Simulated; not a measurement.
# InGa7As8: lattice vibrations and screening, part 2 of 4

This session takes InGa7As8 and sets out to find the equilibrium cell, tighten the relaxation for response calculations and get the zone-centre modes.

DFT PBEsol, scalar-relativistic, plane waves, PAW.

## 4. Full relaxation

input.yaml

```yaml
crystal:
  lattice:
    - [0.0, 0.0, -6.6258878927]
    - [4.0298187022, 6.9798507375, 0.0]
    - [4.0298187022, -6.9798507375, 0.0]
  atoms:
    - { symbol: In, position: [-0.0017249829, 0.1666666667, 0.3333333333] }
    - { symbol: Ga, position: [0.0003756055, 0.1662777586, 0.8331388793] }
    - { symbol: Ga, position: [0.0003756055, 0.6668611207, 0.3337222414] }
    - { symbol: Ga, position: [0.0003756055, 0.6668611207, 0.8331388793] }
    - { symbol: Ga, position: [0.5004058521, 0.335588967, 0.6711779339] }
    - { symbol: Ga, position: [0.5004058521, 0.335588967, 0.164411033] }
    - { symbol: Ga, position: [0.5003512861, 0.8333333333, 0.6666666667] }
    - { symbol: Ga, position: [0.5004058521, 0.8288220661, 0.164411033] }
    - { symbol: As, position: [0.6044117031, 0.1666666667, 0.3333333333] }
    - { symbol: As, position: [0.6281328299, 0.1654432371, 0.8327216185] }
    - { symbol: As, position: [0.6281328299, 0.6672783815, 0.3345567629] }
    - { symbol: As, position: [0.6281328299, 0.6672783815, 0.8327216185] }
    - { symbol: As, position: [0.1304624298, 0.340759677, 0.6815193541] }
    - { symbol: As, position: [0.1304624298, 0.340759677, 0.159240323] }
    - { symbol: As, position: [0.1268318419, 0.8333333333, 0.6666666667] }
    - { symbol: As, position: [0.1304624298, 0.8184806459, 0.159240323] }
basis:
  ecutwfc: 420
kpoints:
  mp_grid: { grid: [6, 6, 6] }
hamiltonian:
  xc: pbesol
scf:
  occupations: { method: gaussian, width: 0.01 }
output:
  forces: true
  stress: true
  eigenvalues: true
  write_density: true
  write_potential: true
  elf: true
  volumetric_format: npy
relax:
  adjacent_minimum: "off"
  f_tol: 0.005
  max_steps: 80
  cell: { stress_tol: 0.05 }
```

On the command line:

```bash
dft run input.yaml --threads 4 --pin off --max-ram 10240MiB --backend cpu --events-out ev --progress --plain --runs-dir out
```

What it wrote:

```text
Warning: RAYON_NUM_THREADS=4 ignored (pool sized by the plan → 4); use --threads N
Engine: dft, x86_64-unknown-linux-gnu
Pseudopotentials: kind: paw
Pseudopotential: In, paw, valence charge 13, recommended cutoff 420 eV (normal), In.paw
Pseudopotential: Ga, paw, valence charge 13, recommended cutoff 420 eV (normal), Ga.paw
Pseudopotential: As, paw, valence charge 15, recommended cutoff 420 eV (normal), As.paw
Functional definition: PBEsol
  exchange = pbesol_x
  correlation = pbesol_c
Crystal: 16 atoms, lattice volume = 372.740 Å³
Basis set: ecut = 420 eV, 7289 PW (Γ), exchange–correlation on 90×108×108 points (8 copies of the dense FFT grid, shifted against one another)
Bands: 135, of which v1, the nominal top of the filled ones, is band 112 counted from 1 (111 counted from 0)
Symmetry: 6 space group operations
Space group: P3m1 (ITA 156), of the structure as read, at distance tolerance 7.2e-5 Å
k-points: 34 of 216 (time reversal used)
Non-local potential: In, projectors of the file, l = 0: 2, l = 1: 2, l = 2: 2, l = 3: 2
Non-local potential: Ga, projectors of the file, l = 0: 2, l = 1: 2, l = 2: 3, l = 3: 1
Non-local potential: As, projectors of the file, l = 0: 2, l = 1: 2, l = 2: 3, l = 3: 1
PAW form: soft (Blöchl's): semilocal exchange-correlation on the pseudo side does not see the compensation charge
PAW frozen core: In, regenerated for the run's functional, and the local potential with it (the file was generated under x = pbe(κ = 0.804, μ = 0.2195149727645171), c = pbe(β = 0.06672455060314922))
PAW frozen core: Ga, regenerated for the run's functional, and the local potential with it (the file was generated under x = pbe(κ = 0.804, μ = 0.2195149727645171), c = pbe(β = 0.06672455060314922))
PAW frozen core: As, regenerated for the run's functional, and the local potential with it (the file was generated under x = pbe(κ = 0.804, μ = 0.2195149727645171), c = pbe(β = 0.06672455060314922))
PAW one-centre angular grid: In, 590 points (default); XC on 64 Gauss nodes
PAW one-centre angular grid: Ga, 590 points (default); XC on 64 Gauss nodes
PAW one-centre angular grid: As, 590 points (default); XC on 64 Gauss nodes
Initial density: superposition of atomic densities (neutral atoms: chi_scale 0, normalization atom), corrected by the library's trained network
Initial wavefunctions: pseudopotential atomic-orbital guess
Functional: x = pbesol(κ = 0.804, μ = 0.12345679012345678), c = pbesol(β = 0.046)
SCF iter   1: F=—  HF=-70236.565343 eV  |F-HF|=—  |Δ(HF+E_count)|=         —  Δρ=3.25e-3  dr2=6.10e-2  ethr=1.77e-3  ⟨swp⟩=6.0  Hψ=16662  notcnv=0  defer=13
preconditioner: auto → Resta (q_TF=auto, 2.506 Å⁻¹)  ε∞=3.6  [insulator: Δε(μ)=0.213 eV  Ē_g=14.325 eV  σ=0.010 eV  W_gap=1.00  n_scr=94 (ndim 8)  ℏωp=23.1 eV  f_vac=0.085  D(μ)=0.00/eV (n_scr^D=0)  ε∞_Penn≈3.6]
SCF iter   2: F=—  HF=-70236.538044 eV  |F-HF|=—  |Δ(HF+E_count)|=   2.73e-2  Δρ=1.56e-3  dr2=1.38e-2  ethr=2.72e-5  ⟨swp⟩=3.1  Hψ=9357  notcnv=0  defer=542
SCF iter   3: F=—  HF=-70236.535711 eV  |F-HF|=—  |Δ(HF+E_count)|=   2.33e-3  Δρ=4.95e-4  dr2=1.52e-3  ethr=6.17e-6  ⟨swp⟩=2.7  Hψ=6335  notcnv=0  defer=542
SCF iter   4: F=—  HF=-70236.535801 eV  |F-HF|=—  |Δ(HF+E_count)|=   9.01e-5  Δρ=2.12e-4  dr2=2.58e-4  ethr=6.77e-7  ⟨swp⟩=2.0  Hψ=6736  notcnv=0  defer=542
SCF iter   5: F=—  HF=-70236.535791 eV  |F-HF|=—  |Δ(HF+E_count)|=   1.02e-5  Δρ=1.12e-4  dr2=4.78e-5  ethr=1.15e-7  ⟨swp⟩=2.0  Hψ=6496  notcnv=0  defer=542
SCF iter   6: F=—  HF=-70236.535888 eV  |F-HF|=—  |Δ(HF+E_count)|=   9.75e-5  Δρ=2.48e-5  dr2=2.84e-6  ethr=2.14e-8  ⟨swp⟩=2.0  Hψ=6496  notcnv=0  defer=542
SCF iter   7: F=—  HF=-70236.535894 eV  |F-HF|=—  |Δ(HF+E_count)|=   5.10e-6  Δρ=7.81e-6  dr2=2.64e-7  ethr=1.27e-9  ⟨swp⟩=2.0  Hψ=7856  notcnv=0  defer=542
SCF iter   8: F=-70236.535894 eV  HF=-70236.535894 eV  |F-HF|=1.85e-8  |Δ(HF+E_count)|=   3.93e-7  Δρ=2.24e-6  dr2=2.90e-8  ethr=4.46e-11  ⟨swp⟩=13.6  Hψ=38181  notcnv=0
SCF 1 converged in 8 iterations: F = -70236.535894 eV  dr2 = 2.90e-8
relax step   1: F+E_penalty+E_count = -70236.53589393 eV  Δ(F+E_penalty+E_count) = +0.000e0 eV  max|allowed force component| = 4.536e-3 eV/Å  Δτ_max = 0.0000 Å  P = -0.001 GPa  Ω = 372.740 Å³  (8 SCF iters, dr2 threshold 1.00e-7 eV, accepted)
[... 11 lines left out ...]
relax step   2: F+E_penalty+E_count = -70236.53606466 eV  Δ(F+E_penalty+E_count) = -1.707e-4 eV  max|allowed force component| = 1.330e-2 eV/Å  Δτ_max = 0.0031 Å  P = -0.002 GPa  Ω = 372.715 Å³  energy of the carried Pulay correction = +4.416e-6 eV  (5 SCF iters, dr2 threshold 6.49e-8 eV, accepted)
[... 9 lines left out ...]
relax step   3: F+E_penalty+E_count = -70236.53628198 eV  Δ(F+E_penalty+E_count) = -2.173e-4 eV  max|allowed force component| = 3.964e-3 eV/Å  Δτ_max = 0.0013 Å  P = -0.000 GPa  Ω = 372.718 Å³  energy of the carried Pulay correction = +3.878e-6 eV  (5 SCF iters, dr2 threshold 1.54e-8 eV, accepted)
[... 9 lines left out ...]
relax step   4: F+E_penalty+E_count = -70236.53627788 eV  Δ(F+E_penalty+E_count) = +4.107e-6 eV  max|allowed force component| = 3.963e-3 eV/Å  Δτ_max = 0.0000 Å  P = -0.000 GPa  Ω = 372.718 Å³  stress off target by 1.22e-2 GPa  SCF on the basis re-selected at this cell (its energy is not comparable with the rows above)  (5 SCF iters)
basis re-selected at this cell: Δ(F+E_penalty+E_count) = +4.107e-6 eV, ΔP = +0.000 GPa vs the last step (what re-selecting the basis moved, of the pressure what is left beyond the Pulay correction that the steps carried, after the strain that the cell walked since its last selection, with what the two solves' SCF thresholds leave and, on support functions, any second-order correction that the steps lacked; it is no measure of the basis error at this ecutwfc). This SCF's stress stands 1.22e-2 GPa from its target on what of the cell is left free (relax.cell.stress_tol is 5.00e-2 GPa) and its largest allowed force component is 3.96e-3 eV/Å (relax.f_tol is 5.00e-3 eV/Å): within both
SCF converged after 5 iterations
Free energy (F): -70236.536278 eV
Harris-Foulkes:  -70236.536278 eV  (|F-HF|=2.91e-11)
Internal energy: -70236.536278 eV  (E = F + TS)
E sigma→0 (E₀):  -70236.536278 eV
Fermi energy:    8.174142 eV
--- Per-component energies (eV) ---
  E_band       = -2539.107247
  E_kinetic    = 1882.334514
  E_local      = -30885.826443  (includes V_loc(G=0)·N_el)
  E_nonlocal   = -1995.191338
  E_hartree    = 15469.306944
  E_xc         = -1322.105911
  E_vxc        = -1140.258791  (∫ρ·V_xc dr)
  E_paw        = -32077.977483  (= ΣΔE_a)
  E_vpaw       = -1338.778773  (= ΣTr[D̂ρ^β])
  E_aug_tail   = -0.000797  (compensation charges beyond the density's cutoff)
  E_ewald      = -21321.083942
  E_core_change = 14.008177  (= ΣΔE_core)
  E_smearing   = -0.000000  (= −TS)
  E_closure    = -0.000000  (closes the sum)
  Σ components = -70236.536278   (vs F -70236.536278, Δ=0.00e0)
--- Forces (eV/Å), atoms counted from 1 ---
  atom   1  In    -0.00000000    -0.00000000    -0.00037175
  atom   2  Ga     0.00039914     0.00023044    -0.00396299
  atom   3  Ga    -0.00039914     0.00023044    -0.00396299
  atom   4  Ga    -0.00000000    -0.00046088    -0.00396299
  atom   5  Ga     0.00079977    -0.00046175    -0.00382267
  atom   6  Ga     0.00000000     0.00092350    -0.00382267
  atom   7  Ga     0.00000000     0.00000000    -0.00162209
  atom   8  Ga    -0.00079977    -0.00046175    -0.00382267
  atom   9  As    -0.00000000    -0.00000000     0.00162126
  atom  10  As     0.00038544     0.00022254     0.00379821
  atom  11  As    -0.00038544     0.00022254     0.00379821
  atom  12  As    -0.00000000    -0.00044507     0.00379821
  atom  13  As    -0.00003492     0.00002016     0.00291363
  atom  14  As     0.00000000    -0.00004033     0.00291363
  atom  15  As     0.00000000     0.00000000     0.00359583
  atom  16  As     0.00003492     0.00002016     0.00291363
  max |Σ_I F_I| component: 1.78e-6 eV/Å
--- Stress (GPa, compression-positive) ---
       -0.006409       0.000000      -0.000000
        0.000000      -0.006409      -0.000000
       -0.000000      -0.000000       0.012195
  P = ⅓ Tr σ = -0.0002 GPa (-0.002 kbar)
--- Band table (eV; the first three rows and the last of 34) ---
  k-point 0: bands = ["-27.2576", "-27.2548", "-27.2548", "-27.2501", "-27.2495", "-27.2495", "-27.2482", "-27.2482", "-27.2480", "-27.2476", "-27.2476", "-27.2475", "-27.2462", "-27.2462", "-27.2398", "-27.2394", "-27.2394", "-27.2390", "-27.2390", "-27.2384", "-27.1703", "-27.1703", "-27.1701", "-27.1611", "-27.1611", "-27.1062", "-27.1058", "-27.1058", "-27.1016", "-27.1016", "-27.1011", "-27.0997", "-27.0989", "-27.0989", "-27.0921", "-27.0921", "-27.0908", "-27.0884", "-27.0878", "-27.0878", "-6.9398", "-6.9398", "-6.9315", "-6.9057", "-6.9022", "-6.8999", "-6.8999", "-6.8404", "-6.8404", "-6.8287", "-6.8177", "-6.8177", "-6.8143", "-6.8143", "-6.8134", "-6.8084", "-6.7989", "-6.7989", "-6.7958", "-6.7958", "-6.7875", "-6.7823", "-6.7823", "-6.7788", "-6.7708", "-6.7708", "-6.7625", "-6.7625", "-6.7577", "-6.7523", "-6.7517", "-6.7517", "-6.7382", "-6.7370", "-6.7370", "-6.3615", "-6.3615", "-6.3537", "-6.2178", "-6.2178", "-4.6646", "-3.0021", "-3.0021", "-2.9660", "-2.9286", "-2.2418", "-2.2003", "-2.2003", "1.1573", "1.1573", "1.3362", "1.5056", "2.2281", "2.2281", "2.4733", "3.9346", "3.9346", "4.0455", "5.3174", "5.3486", "5.3486", "5.6493", "5.6619", "5.6619", "6.7233", "6.7233", "6.8090", "6.9657", "6.9657", "7.8477", "8.0670", "8.0670", "8.2810", "8.6793", "9.2741", "9.3353", "9.3353", "10.2216", "10.2714", "10.2714", "11.5325", "11.5325", "11.6990", "11.6990", "11.8042", "11.8819", "12.4333", "12.6178", "12.6178", "13.4112", "13.4112", "13.4747", "13.4747", "13.5926", "14.0056"]
[... 3 lines left out ...]
--- Relaxed structure (3 steps of the walk, 3 accepted, 1 SCFs on fresh bases) ---
  F+E_penalty+E_count = -70236.53627788 eV   max|allowed force component| = 3.963e-3 eV/Å   (the final SCF, on the basis selected at the relaxed cell)
  cell:  # Å, volume = 372.7182 Å³
    - [-6.1469745188629044e-33, -1.5674282867242634e-19, -6.634732497154296]
    - [4.0270154416108666, 6.974995347734439, 1.651162177845704e-19]
    - [4.0270154416108666, -6.974995347734439, -1.651162177845618e-19]
  atoms:
    - { symbol: In, position: [-0.002014619161316037, 0.16666666666666666, 0.33333333333333326] }
    - { symbol: Ga, position: [0.00026725727623435247, 0.1662926619336511, 0.8331463309668254] }
    - { symbol: Ga, position: [0.0002672572762343524, 0.6668536690331743, 0.33370733806634867] }
    - { symbol: Ga, position: [0.00026725727623435247, 0.6668536690331744, 0.8331463309668256] }
    - { symbol: Ga, position: [0.5002840448652901, 0.33562697473138126, 0.6712539494627624] }
    - { symbol: Ga, position: [0.5002840448652901, 0.33562697473138126, 0.16437302526861872] }
    - { symbol: Ga, position: [0.5000951915310501, 0.8333333333333334, 0.6666666666666666] }
    - { symbol: Ga, position: [0.5002840448652901, 0.8287460505372375, 0.1643730252686187] }
    - { symbol: As, position: [0.6045783700360027, 0.16666666666666666, 0.33333333333333326] }
    - { symbol: As, position: [0.628300363037042, 0.16541991378192317, 0.8327099568909617] }
    - { symbol: As, position: [0.628300363037042, 0.6672900431090383, 0.3345800862180768] }
    - { symbol: As, position: [0.628300363037042, 0.6672900431090384, 0.8327099568909616] }
    - { symbol: As, position: [0.13062379451798878, 0.34073270649075005, 0.6814654129815] }
    - { symbol: As, position: [0.13062379451798878, 0.34073270649074994, 0.15926729350925] }
    - { symbol: As, position: [0.12691467860459724, 0.8333333333333334, 0.6666666666666666] }
    - { symbol: As, position: [0.13062379451798878, 0.8185345870185001, 0.1592672935092499] }
```

Run time: 3.2 min. Hardware: 4 threads of Intel Xeon Platinum 8259CL at 2.50GHz (Skylake/Cascade Lake), shared host; peak memory 2.2 GiB.

The steps of the relaxation:

```
step  energy from step 1 (eV/cell)  largest force component (eV/Å)  pressure (GPa)  volume (Å³)
   1                        0.0000                          0.0045            0.00       372.74
   2                       -0.0002                          0.0133            0.00       372.71
   3                       -0.0004                          0.0040            0.00       372.72
   4                       -0.0004                          0.0040            0.00       372.72
```

Step 1 is the start. Step 4 repeats the geometry before it on a plane-wave basis chosen anew for that cell, so its energy need not be comparable with the rows above.

|  | before | after | change |
| --- | --- | --- | --- |
| a (Å) | 6.626 | 6.635 | +0.1 % |
| b (Å) | 8.060 | 8.054 | -0.1 % |
| c (Å) | 8.060 | 8.054 | -0.1 % |
| volume (Å³/atom) | 23.30 | 23.29 | 0.0 % |
| shortest distance (Å) | 2.436 | 2.435 | 0.0 % |
| space group (0.01 Å) | P3m1 | P3m1 | same |

Forces and stress were held to the start's 6 operations: a distortion of lower symmetry was not tested.

Density in a lattice plane of the grid's cell (edges 6.63 and 8.05 Å, at 0.165 of the third edge), which holds In and Ga and As.

Values in e/Å³, 12 rows by 10 columns:
```
 1.59  0.44  0.11  0.04  0.08  0.39  1.97  0.94  0.28  0.40
46.20  1.53  0.12  0.03  0.09  0.70 23.33  7.16  0.53  1.53
 1.52  0.44  0.11  0.04  0.09  0.39  1.95  0.94  0.28  0.41
 0.20  0.24  0.14  0.07  0.09  0.21  0.26  0.15  0.07  0.09
 0.14  0.24  0.17  0.09  0.10  0.17  0.13  0.06  0.03  0.05
 0.22  0.23  0.13  0.06  0.09  0.22  0.25  0.13  0.07  0.10
 2.36  0.63  0.11  0.04  0.12  0.53  1.95  0.59  0.24  0.67
12.23  2.37  0.14  0.04  0.15  1.57 28.29  2.78  0.43  2.67
 2.58  0.67  0.11  0.04  0.12  0.55  2.37  0.63  0.24  0.72
 0.21  0.23  0.13  0.06  0.09  0.23  0.25  0.13  0.07  0.10
 0.14  0.24  0.17  0.09  0.10  0.17  0.14  0.06  0.03  0.05
 0.21  0.24  0.14  0.07  0.09  0.20  0.25  0.14  0.07  0.09
```
Columns run along the first of these edges and rows up along the second, over one cell in 10 and 12 even steps from the bottom left corner. Atoms in the plane (fractional): In at (1.00, 0.33), Ga at (0.00, 0.83), As at (0.60, 0.33), As at (0.63, 0.83).

ELF in the same plane.

Ten even steps from ' ' (0.01) to '@' (0.75):
```
--==++++==::    ::**%%@@@@%%%%##**==----
..::------..    --##%%%%**++##@@@@++--::
::  ::--::..    --##%%++::::++@@@@++::  
    ::--::..    --##%%**::::++@@@@++::  
::----==--..    --**%%%%####%%%%%%++--::
==++****==::....::++%%@@@@%%####++------
**##%%##**==::::::--++**##**==::....::==
**######**++--::::----------..      ..--
++##%%##**++--::::----====--..      ..--
==++****++--....::++**%%##**++--::::::--
------==--..  ..--##@@@@%%%%%%##++------
..::--::::..  ..++%%%%##++**%%@@##----::
    ::--::..  ..++%%##--::::##@@##--::  
    ::--::..  ..++%%%%==::--##@@##--::  
::::----::..  ..==%%%%%%####%%%%**----::
----==++==::....--**@@@@@@%%##**==--::--
++**####**==::..::==++****++==::....::--
**######**++--::::--------::..      ..--
**######**++--::::----====--::..    ..--
**##%%##++--::..::==**##%%##**==::..::==
```
Columns run along the first of these edges and rows up along the second, over one cell in 20 and 20 even steps from the bottom left corner. Atoms in the plane (fractional): In at (1.00, 0.33), Ga at (0.00, 0.83), As at (0.60, 0.33), As at (0.63, 0.83).

Both are smooth fields of the valence electrons: close to the nuclei they are not physical.

Maxima of ELF outside the ion cores: 0.78 on the As–Ga line, 1.1 Å from As; 0.75 on the As–In line, 1.0 Å from As.

(Continued in part 3 of 4.)
